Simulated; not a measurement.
# Ti2S3: one candidate of a structure search, part 2 of 3

Where does this trial cell of Ti2S3 go when cell and atoms are let free?

DFT PBE, scalar-relativistic, plane waves, PAW. The steps go on from the part before.

**3. Rough relaxation on the coarse mesh**

input.yaml

```yaml
crystal:
  lattice:
    - [4.66704008, 0.0, 0.0]
    - [0.0, 4.66704008, 0.0]
    - [0.0, 0.0, 5.15658554]
  atoms:
    - { symbol: Ti, position: [0.5, 0.5, 0.23209003], spin: -1.0 }
    - { symbol: Ti, position: [0.0, 0.0, 0.9538502], spin: 1.0 }
    - { symbol: S, position: [0.0, 0.5, 0.72295898] }
    - { symbol: S, position: [0.5, 0.0, 0.72295898] }
    - { symbol: S, position: [0.5, 0.5, 0.65259705] }
basis:
  ecutwfc: 420
kpoints:
  mp_grid: { grid: [4, 4, 4] }
hamiltonian:
  xc: pbe
scf:
  occupations: { method: gaussian, width: 0.1 }
  lower_state_search: "off"
output:
  forces: true
  stress: true
  eigenvalues: true
  populations: true
magnetization:
  spin_polarized: true
relax:
  adjacent_minimum: "off"
  f_tol: 0.04
  max_steps: 70
  cell: { stress_tol: 0.4 }
```

Launch:

```sh
> dft run input.yaml --threads 1 --pin off --max-ram 2560MiB --backend cpu --events-out ev --progress --plain --runs-dir out
```

What it wrote:

```text
Warning: RAYON_NUM_THREADS=1 ignored (pool sized by the plan → 1); use --threads N
Engine: dft, x86_64-unknown-linux-gnu
Pseudopotentials: kind: paw
Pseudopotential: Ti, paw, valence charge 12, recommended cutoff 420 eV (normal), Ti.paw
Pseudopotential: S, paw, valence charge 6, recommended cutoff 420 eV (normal), S.paw
Functional definition: PBE
  parameter kappa = 0.804
  parameter beta = 0.06672455060314922
  exchange = pbe_x(kappa = kappa, mu = beta*pi^2/3)
  correlation = pbe_c(beta = beta)
Crystal: 5 atoms, lattice volume = 112.317 Å³
Basis set: ecut = 420 eV, 2193 PW (Γ), exchange–correlation on 64×64×72 points (8 copies of the dense FFT grid, shifted against one another)
Bands: 27, of which v1, the nominal top of the filled ones, is band 21 counted from 1 (20 counted from 0)
Symmetry: 8 space group operations
Space group: P4mm (ITA 99), of the structure as read, at distance tolerance 4.8e-5 Å
Magnetic group: BNS 99.163 (UNI 823), of the structure as read, at distance tolerance 4.8e-5 Å
k-points: 18 of 64 (time reversal used)
Non-local potential: Ti, projectors of the file, l = 0: 3, l = 1: 2, l = 2: 3, l = 3: 1
Non-local potential: S, projectors of the file, l = 0: 2, l = 1: 2, l = 2: 2
PAW form: soft (Blöchl's): semilocal exchange-correlation on the pseudo side does not see the compensation charge
PAW one-centre angular grid: Ti, 590 points (default); XC on 64 Gauss nodes
PAW one-centre angular grid: S, 110 points (default); XC on 64 Gauss nodes
Initial density: superposition of atomic densities (chi_scale 0.1, normalization cell, long waves kept (reshape's long-wave potential 0.03 eV rms))
Starting moments: Σ|m| = 2 μB on 2 of 5 sites
Starting magnetic order: compensated ferrimagnet; no operation exchanges its spin sublattices
Initial wavefunctions: pseudopotential atomic-orbital guess
Functional: x = pbe(κ = 0.804, μ = 0.2195149727645171), c = pbe(β = 0.06672455060314922)
SCF iter   1: F=—  HF=-7708.810156 eV  |F-HF|=—  |Δ(HF+E_count)|=         —  Δρ=8.85e-2 (↑7.21e-2 ↓8.85e-2)  dr2=5.51e1  dr2_m=8.09e-1  M=-0.437 μB ∫|m|=3.840 μB  β_m=1.00  ethr=3.10e-3  ⟨swp⟩=5.4  Hψ=4070  notcnv=0
preconditioner: auto → Kerker (q_TF=auto, 2.316 Å⁻¹)  [metal: Δε(μ)=0.002 eV  Ē_g=5.079 eV  σ=0.100 eV  W_gap=0.01  n_scr=26 (ndim 8)  ℏωp=17.9 eV  f_vac=0.000  D(μ)=10.60/eV (n_scr^D=138)]
spin=Collinear: Kerker preconditioning applied to the charge; magnetization (m = ρ↑ − ρ↓) channel mixes plain (no charge-response kernel on spin).
SCF iter   2: F=—  HF=-7704.112054 eV  |F-HF|=—  |Δ(HF+E_count)|=    4.70e0  Δρ=4.27e-2 (↑1.69e-2 ↓4.27e-2)  dr2=3.52e0  dr2_m=5.07e-1  M=0.433 μB ∫|m|=2.824 μB  β_m=0.30  ethr=3.10e-3  ⟨swp⟩=3.5  Hψ=2507  notcnv=0  defer=13
SCF iter   3: F=—  HF=-7704.121965 eV  |F-HF|=—  |Δ(HF+E_count)|=   9.91e-3  Δρ=3.88e-2 (↑3.88e-2 ↓2.18e-2)  dr2=4.81e0  dr2_m=3.90e-1  M=-1.186 μB ∫|m|=2.909 μB  β_m=0.30  ethr=3.10e-3  ⟨swp⟩=2.7  Hψ=1512  notcnv=0  defer=19
SCF iter   4: F=—  HF=-7703.943820 eV  |F-HF|=—  |Δ(HF+E_count)|=   1.78e-1  Δρ=1.62e-2 (↑1.10e-2 ↓1.62e-2)  dr2=5.82e-1  dr2_m=7.58e-2  M=-0.441 μB ∫|m|=2.915 μB  β_m=1.00  ethr=3.10e-3  ⟨swp⟩=3.1  Hψ=1517  notcnv=0  defer=16
SCF iter   5: F=—  HF=-7703.944463 eV  |F-HF|=—  |Δ(HF+E_count)|=   6.43e-4  Δρ=1.64e-2 (↑1.64e-2 ↓9.10e-3)  dr2=1.17e0  dr2_m=4.56e-2  M=-0.092 μB ∫|m|=3.012 μB  β_m=0.30  ethr=1.38e-3  ⟨swp⟩=2.3  Hψ=2031  notcnv=0  defer=13
SCF iter   6: F=—  HF=-7703.907230 eV  |F-HF|=—  |Δ(HF+E_count)|=   3.72e-2  Δρ=7.22e-3 (↑7.22e-3 ↓6.43e-3)  dr2=1.49e-1  dr2_m=2.79e-2  M=-0.690 μB ∫|m|=2.959 μB  β_m=0.30  ethr=1.38e-3  ⟨swp⟩=2.8  Hψ=1427  notcnv=0  defer=15
Mixer restart at iter 6: flushing history
spin-set hold released at iteration 6 (site moments contracting): the magnetisation degrees of freedom join the quasi-Newton model from the next iteration; the mixer history was flushed
SCF iter   7: F=—  HF=-7703.922504 eV  |F-HF|=—  |Δ(HF+E_count)|=   1.53e-2  Δρ=7.38e-3 (↑7.38e-3 ↓6.04e-3)  dr2=3.32e-1  dr2_m=9.49e-3  M=-0.322 μB ∫|m|=2.962 μB  β_m=0.24  ethr=3.55e-4  ⟨swp⟩=2.3  Hψ=1392  notcnv=0  defer=15
SCF iter   8: F=—  HF=-7703.912271 eV  |F-HF|=—  |Δ(HF+E_count)|=   1.02e-2  Δρ=3.87e-3 (↑3.87e-3 ↓3.38e-3)  dr2=2.11e-2  dr2_m=9.07e-3  M=-0.607 μB ∫|m|=2.974 μB  β_m=0.11  ethr=3.55e-4  ⟨swp⟩=2.3  Hψ=1264  notcnv=0  defer=16
SCF iter   9: F=—  HF=-7703.918300 eV  |F-HF|=—  |Δ(HF+E_count)|=   6.03e-3  Δρ=3.00e-3 (↑3.00e-3 ↓2.23e-3)  dr2=9.33e-3  dr2_m=4.59e-3  M=-0.592 μB ∫|m|=2.985 μB  β_m=0.15  ethr=5.03e-5  ⟨swp⟩=1.2  Hψ=999  notcnv=0  defer=16
SCF iter  10: F=—  HF=-7703.928016 eV  |F-HF|=—  |Δ(HF+E_count)|=   9.72e-3  Δρ=2.21e-3 (↑2.21e-3 ↓1.36e-3)  dr2=5.10e-3  dr2_m=2.02e-3  M=-0.628 μB ∫|m|=3.009 μB  β_m=0.38  ethr=2.22e-5  ⟨swp⟩=2.0  Hψ=1581  notcnv=0  defer=16
SCF iter  11: F=—  HF=-7703.935021 eV  |F-HF|=—  |Δ(HF+E_count)|=   7.00e-3  Δρ=1.26e-3 (↑1.24e-3 ↓1.26e-3)  dr2=5.55e-3  dr2_m=9.43e-4  M=-0.660 μB ∫|m|=3.048 μB  β_m=0.49  ethr=1.21e-5  ⟨swp⟩=2.2  Hψ=1872  notcnv=0  defer=16
SCF iter  12: F=—  HF=-7703.935488 eV  |F-HF|=—  |Δ(HF+E_count)|=   4.67e-4  Δρ=3.24e-4 (↑3.07e-4 ↓3.24e-4)  dr2=4.36e-4  dr2_m=5.68e-5  M=-0.671 μB ∫|m|=3.039 μB  β_m=0.74  ethr=1.21e-5  ⟨swp⟩=1.8  Hψ=1122  notcnv=0  defer=16
SCF iter  13: F=—  HF=-7703.935579 eV  |F-HF|=—  |Δ(HF+E_count)|=   9.12e-5  Δρ=1.07e-4 (↑1.07e-4 ↓7.55e-5)  dr2=2.71e-5  dr2_m=5.43e-6  M=-0.679 μB ∫|m|=3.034 μB  β_m=0.87  ethr=1.04e-6  ⟨swp⟩=2.0  Hψ=1105  notcnv=0  defer=16
SCF iter  14: F=—  HF=-7703.935703 eV  |F-HF|=—  |Δ(HF+E_count)|=   1.24e-4  Δρ=8.70e-5 (↑7.08e-5 ↓8.70e-5)  dr2=2.86e-5  dr2_m=2.19e-6  M=-0.684 μB ∫|m|=3.034 μB  β_m=0.81  ethr=6.44e-8  ⟨swp⟩=2.0  Hψ=1679  notcnv=0  defer=15
SCF iter  15: F=—  HF=-7703.935702 eV  |F-HF|=—  |Δ(HF+E_count)|=   1.29e-6  Δρ=9.69e-5 (↑9.69e-5 ↓4.50e-5)  dr2=9.31e-6  dr2_m=3.14e-6  M=-0.684 μB ∫|m|=3.032 μB  β_m=0.84  ethr=6.44e-8  ⟨swp⟩=2.1  Hψ=1294  notcnv=0  defer=15
SCF iter  16: F=—  HF=-7703.935706 eV  |F-HF|=—  |Δ(HF+E_count)|=   4.37e-6  Δρ=2.84e-5 (↑2.84e-5 ↓1.24e-5)  dr2=9.89e-7  dr2_m=2.43e-7  M=-0.686 μB ∫|m|=3.031 μB  β_m=0.92  ethr=2.22e-8  ⟨swp⟩=2.0  Hψ=1696  notcnv=0  defer=15
SCF iter  17: F=—  HF=-7703.935707 eV  |F-HF|=—  |Δ(HF+E_count)|=   2.74e-7  Δρ=1.34e-5 (↑1.34e-5 ↓5.47e-6)  dr2=2.66e-7  dr2_m=5.20e-8  M=-0.686 μB ∫|m|=3.030 μB  β_m=0.96  ethr=2.35e-9  ⟨swp⟩=2.0  Hψ=1417  notcnv=0  defer=15
SCF iter  18: F=-7703.935707 eV  HF=-7703.935707 eV  |F-HF|=5.82e-9  |Δ(HF+E_count)|=   8.42e-8  Δρ=1.84e-6 (↑1.71e-6 ↓1.84e-6)  dr2=6.72e-9  dr2_m=2.17e-9  M=-0.686 μB ∫|m|=3.030 μB  ethr=2.38e-10  ⟨swp⟩=7.3  Hψ=3795  notcnv=0
SCF 1 converged in 18 iterations: F = -7703.935707 eV  dr2 = 6.72e-9
relax step   1: F+E_penalty+E_count = -7703.93570660 eV  Δ(F+E_penalty+E_count) = +0.000e0 eV  max|allowed force component| = 2.909e0 eV/Å  Δτ_max = 0.0000 Å  P = -1.104 GPa  Ω = 112.317 Å³  (18 SCF iters, dr2 threshold 1.00e-7 eV, accepted)
[... from here on, the SCF cycles and remarks between the steps are left out ...]
relax step   2: F+E_penalty+E_count = -7704.95340947 eV  Δ(F+E_penalty+E_count) = -1.018e0 eV  max|allowed force component| = 2.051e0 eV/Å  Δτ_max = 0.1660 Å  P = -0.951 GPa  Ω = 108.002 Å³  energy of the carried Pulay correction = +3.060e-4 eV  (13 SCF iters, dr2 threshold 5.00e-7 eV, accepted)
relax step   3: F+E_penalty+E_count = -7705.75658781 eV  Δ(F+E_penalty+E_count) = -8.032e-1 eV  max|allowed force component| = 1.797e0 eV/Å  Δτ_max = 0.1953 Å  P = -0.169 GPa  Ω = 104.415 Å³  energy of the carried Pulay correction = +5.696e-4 eV  (14 SCF iters, dr2 threshold 5.00e-7 eV, accepted)
relax step   4: F+E_penalty+E_count = -7706.68855081 eV  Δ(F+E_penalty+E_count) = -9.320e-1 eV  max|allowed force component| = 4.178e0 eV/Å  Δτ_max = 0.1957 Å  P = +1.248 GPa  Ω = 101.920 Å³  energy of the carried Pulay correction = +7.582e-4 eV  (17 SCF iters, dr2 threshold 5.00e-7 eV, accepted)
relax step   5: F+E_penalty+E_count = -7707.65989251 eV  Δ(F+E_penalty+E_count) = -9.713e-1 eV  max|allowed force component| = 5.710e0 eV/Å  Δτ_max = 0.1959 Å  P = +5.536 GPa  Ω = 99.533 Å³  energy of the carried Pulay correction = +9.429e-4 eV  (12 SCF iters, dr2 threshold 5.00e-7 eV, accepted)
relax step   6: F+E_penalty+E_count = -7708.69049433 eV  Δ(F+E_penalty+E_count) = -1.031e0 eV  max|allowed force component| = 3.414e0 eV/Å  Δτ_max = 0.1945 Å  P = +3.201 GPa  Ω = 101.854 Å³  energy of the carried Pulay correction = +7.633e-4 eV  (14 SCF iters, dr2 threshold 5.00e-7 eV, accepted)
relax step   7: F+E_penalty+E_count = -7709.39123184 eV  Δ(F+E_penalty+E_count) = -7.007e-1 eV  max|allowed force component| = 1.197e0 eV/Å  Δτ_max = 0.1948 Å  P = +2.989 GPa  Ω = 103.844 Å³  energy of the carried Pulay correction = +6.124e-4 eV  (10 SCF iters, dr2 threshold 5.00e-7 eV, accepted)
relax step   8: F+E_penalty+E_count = -7709.84687495 eV  Δ(F+E_penalty+E_count) = -4.556e-1 eV  max|allowed force component| = 1.722e0 eV/Å  Δτ_max = 0.2000 Å  P = -0.417 GPa  Ω = 110.695 Å³  energy of the carried Pulay correction = +1.136e-4 eV  (11 SCF iters, dr2 threshold 5.00e-7 eV, accepted)
relax step   9: F+E_penalty+E_count = -7709.99361474 eV  Δ(F+E_penalty+E_count) = -1.467e-1 eV  max|allowed force component| = 4.288e-1 eV/Å  Δτ_max = 0.1873 Å  P = +1.187 GPa  Ω = 110.217 Å³  energy of the carried Pulay correction = +1.474e-4 eV  (9 SCF iters, dr2 threshold 5.00e-7 eV, accepted)
relax step  10: F+E_penalty+E_count = -7710.06069788 eV  Δ(F+E_penalty+E_count) = -6.708e-2 eV  max|allowed force component| = 2.950e-1 eV/Å  Δτ_max = 0.0923 Å  P = -0.304 GPa  Ω = 113.418 Å³  energy of the carried Pulay correction = -7.617e-5 eV  (10 SCF iters, dr2 threshold 5.00e-7 eV, accepted)
relax step  11: F+E_penalty+E_count = -7710.08384373 eV  Δ(F+E_penalty+E_count) = -2.315e-2 eV  max|allowed force component| = 6.528e-1 eV/Å  Δτ_max = 0.1074 Å  P = -0.482 GPa  Ω = 115.847 Å³  energy of the carried Pulay correction = -2.417e-4 eV  (11 SCF iters, dr2 threshold 5.00e-7 eV, accepted)
relax step  12: F+E_penalty+E_count = -7710.11602140 eV  Δ(F+E_penalty+E_count) = -3.218e-2 eV  max|allowed force component| = 1.097e-1 eV/Å  Δτ_max = 0.0353 Å  P = -0.138 GPa  Ω = 115.923 Å³  energy of the carried Pulay correction = -2.468e-4 eV  (9 SCF iters, dr2 threshold 5.00e-7 eV, accepted)
relax step  13: F+E_penalty+E_count = -7710.14224679 eV  Δ(F+E_penalty+E_count) = -2.623e-2 eV  max|allowed force component| = 9.184e-2 eV/Å  Δτ_max = 0.0502 Å  P = -0.080 GPa  Ω = 119.175 Å³  energy of the carried Pulay correction = -4.629e-4 eV  (9 SCF iters, dr2 threshold 5.00e-7 eV, accepted)
relax step  14: F+E_penalty+E_count = -7710.15713028 eV  Δ(F+E_penalty+E_count) = -1.488e-2 eV  max|allowed force component| = 2.866e-1 eV/Å  Δτ_max = 0.0696 Å  P = +0.417 GPa  Ω = 122.952 Å³  energy of the carried Pulay correction = -7.062e-4 eV  (11 SCF iters, dr2 threshold 5.00e-7 eV, accepted)
relax step  15: F+E_penalty+E_count = -7710.16051809 eV  Δ(F+E_penalty+E_count) = -3.388e-3 eV  max|allowed force component| = 7.350e-2 eV/Å  Δτ_max = 0.0209 Å  P = -0.132 GPa  Ω = 125.293 Å³  energy of the carried Pulay correction = -8.533e-4 eV  (10 SCF iters, dr2 threshold 5.00e-7 eV, accepted)
relax step  16: F+E_penalty+E_count = -7710.16071959 eV  Δ(F+E_penalty+E_count) = -2.015e-4 eV  max|allowed force component| = 4.275e-3 eV/Å  Δτ_max = 0.0059 Å  P = -0.008 GPa  Ω = 125.178 Å³  energy of the carried Pulay correction = -8.461e-4 eV  (7 SCF iters, dr2 threshold 3.38e-7 eV, accepted)
relax step  17: F+E_penalty+E_count = -7710.16663076 eV  Δ(F+E_penalty+E_count) = -5.911e-3 eV  max|allowed force component| = 6.212e-3 eV/Å  Δτ_max = 0.0000 Å  P = +0.097 GPa  Ω = 125.178 Å³  stress off target by 2.64e-1 GPa  SCF on the basis re-selected at this cell (its energy is not comparable with the rows above)  (10 SCF iters)
basis re-selected at this cell: Δ(F+E_penalty+E_count) = -5.911e-3 eV, ΔP = +0.105 GPa vs the last step (what re-selecting the basis moved, of the pressure what is left beyond the Pulay correction that the steps carried, after the strain that the cell walked since its last selection, with what the two solves' SCF thresholds leave and, on support functions, any second-order correction that the steps lacked; it is no measure of the basis error at this ecutwfc). The dense FFT grid was sized anew with the basis: this SCF ran on 32×32×40 points, the steps before it on 32×32×36, so part of this shift can come from that change (see relax.cell in the input reference). This SCF's stress stands 2.64e-1 GPa from its target on what of the cell is left free (relax.cell.stress_tol is 4.00e-1 GPa) and its largest allowed force component is 6.21e-3 eV/Å (relax.f_tol is 4.00e-2 eV/Å): within both
SCF converged after 10 iterations
Magnetization: 1.2026 μB (21.6013 up, 20.3987 down)
Absolute magnetization: 1.4166 μB (∫|ρ↑−ρ↓|, with the PAW one-centre terms)
Spin contamination: 0.0207 ħ² per cell (⟨S²⟩ above its minimum at these occupations)
Per-site moments (μB) at R_I (Å): [(0.09281577182724463, 0.8720895950577684), (0.8053631871597078, 0.9937195257119305), (-0.026024556428613923, 0.9937195257119305), (-0.02602455642861408, 0.9937195257119305), (-0.02566098973693484, 0.8720895950577684)]
Free energy (F): -7710.166631 eV
Harris-Foulkes:  -7710.166631 eV  (|F-HF|=2.73e-12)
Internal energy: -7710.155188 eV  (E = F + TS)
E sigma→0 (E₀):  -7710.160910 eV
Entropy (-TS):   -0.011442 eV (-2.288 meV/atom)
Fermi energy:    5.805887 eV
--- Per-component energies (eV) ---
  E_band       = -536.346127
  E_kinetic    = 866.305321
  E_local      = -3733.060737  (includes V_loc(G=0)·N_el)
  E_nonlocal   = 102.952007
  E_hartree    = 1545.349917
  E_xc         = -486.036162
  E_vxc        = -505.720800  (∫ρ·V_xc dr)
  E_paw        = -3896.927011  (= ΣΔE_a)
  E_vpaw       = -357.522211  (= ΣTr[D̂ρ^β])
  E_aug_tail   = 0.000252  (compensation charges beyond the density's cutoff)
  E_ewald      = -2108.738775
  E_smearing   = -0.011442  (= −TS)
  E_closure    = 0.000000  (closes the sum)
  Σ components = -7710.166631   (vs F -7710.166631, Δ=0.00e0)
--- Forces (eV/Å), atoms counted from 1 ---
  atom   1  Ti     0.00000000     0.00000000     0.00621203
  atom   2  Ti     0.00000000     0.00000000    -0.00316527
  atom   3  S     -0.00000000    -0.00000000    -0.00152557
  atom   4  S      0.00000000     0.00000000    -0.00152557
  atom   5  S     -0.00000000     0.00000000     0.00000421
  max |Σ_I F_I| component: 1.79e-7 eV/Å
--- Stress (GPa, compression-positive) ---
        0.013699       0.000000       0.000000
        0.000000       0.013699       0.000000
        0.000000       0.000000       0.263696
  P = ⅓ Tr σ = 0.0970 GPa (0.970 kbar)
--- Band table (eV; the first three rows and the last of 36) ---
  k-point 0 ↑: bands = ["-52.3348", "-51.6699", "-28.7366", "-28.5827", "-28.5827", "-28.0148", "-27.9558", "-27.9558", "-8.5425", "-7.2346", "-5.9298", "0.5356", "0.5356", "1.1304", "2.9343", "3.3212", "3.3212", "3.5100", "3.7505", "3.7505", "3.8960", "5.5105", "6.1154", "6.3192", "6.3192", "7.4351", "7.8601"]
[... 3 lines left out ...]
--- Relaxed structure (16 steps of the walk, 16 accepted, 1 SCFs on fresh bases) ---
  F+E_penalty+E_count = -7710.16663076 eV   max|allowed force component| = 6.212e-3 eV/Å   (the final SCF, on the basis selected at the relaxed cell)
  cell:  # Å, volume = 125.1785 Å³
    - [4.658693529100365, -1.8629459451397444e-34, 1.3809086818348357e-32]
    - [-1.8629459451397444e-34, 4.658693529100365, 0.0]
    - [1.52575800052053e-32, 0.0, 5.7676834185698915]
  atoms:
    - { symbol: Ti, position: [0.5, 0.5, 0.04152642014219944] }
    - { symbol: Ti, position: [2.5843224120597343e-34, 4.941655285889308e-83, 1.0159682933725658] }
    - { symbol: S, position: [8.69694129088366e-34, 0.5, 0.9094409923467679] }
    - { symbol: S, position: [0.5, 2.6727647100921956e-51, 0.9094409923467679] }
    - { symbol: S, position: [0.5, 0.5, 0.40807854179170006] }
--- Löwdin populations: 5 sites ---
  site symbol       q [e]    m [muB]
     0     Ti     11.3809     0.1701
     1     Ti     11.2234     1.1470
     2      S      6.3917    -0.0462
     3      S      6.3917    -0.0462
     4      S      6.3739    -0.0546
  spilling = 0.005674 (of n_electrons = 42.000000)
```

It took 8.3 min on 1 thread of Intel Xeon at 2.50GHz (Skylake/Cascade Lake), shared host; peak memory 0.43 GiB.

The steps of the relaxation:

```
step  E - E(step 1) (eV/cell)  largest force component (eV/Å)  pressure (GPa)  volume (Å³)
   1                   0.0000                          2.9090           -1.10       112.32
   2                  -1.0177                          2.0514           -0.95       108.00
   3                  -1.8209                          1.7967           -0.17       104.41
   4                  -2.7528                          4.1776            1.25       101.92
   5                  -3.7242                          5.7099            5.54        99.53
   6                  -4.7548                          3.4143            3.20       101.85
   7                  -5.4555                          1.1967            2.99       103.84
   8                  -5.9112                          1.7222           -0.42       110.69
   9                  -6.0579                          0.4288            1.19       110.22
  10                  -6.1250                          0.2950           -0.30       113.42
  11                  -6.1481                          0.6528           -0.48       115.85
  12                  -6.1803                          0.1097           -0.14       115.92
  13                  -6.2065                          0.0918           -0.08       119.18
  14                  -6.2214                          0.2866            0.42       122.95
  15                  -6.2248                          0.0735           -0.13       125.29
  16                  -6.2250                          0.0043           -0.01       125.18
  17                  -6.2309                          0.0062            0.10       125.18
```

Step 1 is the start. Step 17 repeats the geometry before it on a plane-wave basis chosen anew for that cell, so its energy need not be comparable with the rows above.

|  | before | after | change |
| --- | --- | --- | --- |
| a (Å) | 4.667 | 4.659 | -0.2 % |
| b (Å) | 4.667 | 4.659 | -0.2 % |
| c (Å) | 5.157 | 5.768 | +11.9 % |
| volume (Å³/atom) | 22.46 | 25.04 | +11.5 % |
| shortest distance (Å) | 2.168 | 2.114 | -2.5 % |
| space group (0.01 Å) | P4mm | P4mm | same |

The end holds layers, chains or molecules that no bond joins, and this functional has no dispersion term, so the space between them comes out too large.

The run keeps the 8 symmetry operations of the start, so it could not have lowered the symmetry.

By site:

| atom | moment in the atom's sphere (μB) | Löwdin electrons |
| --- | --- | --- |
| Ti1 | 0.09 | 11.38 |
| Ti2 | 0.81 | 11.22 |
| S3 | -0.03 | 6.39 |
| S4 | -0.03 | 6.39 |
| S5 | -0.03 | 6.37 |

The Löwdin counts miss 0.24 of the 42 electrons, which the atomic orbitals do not span, so they are no charges.

[end of part 2 of 3]
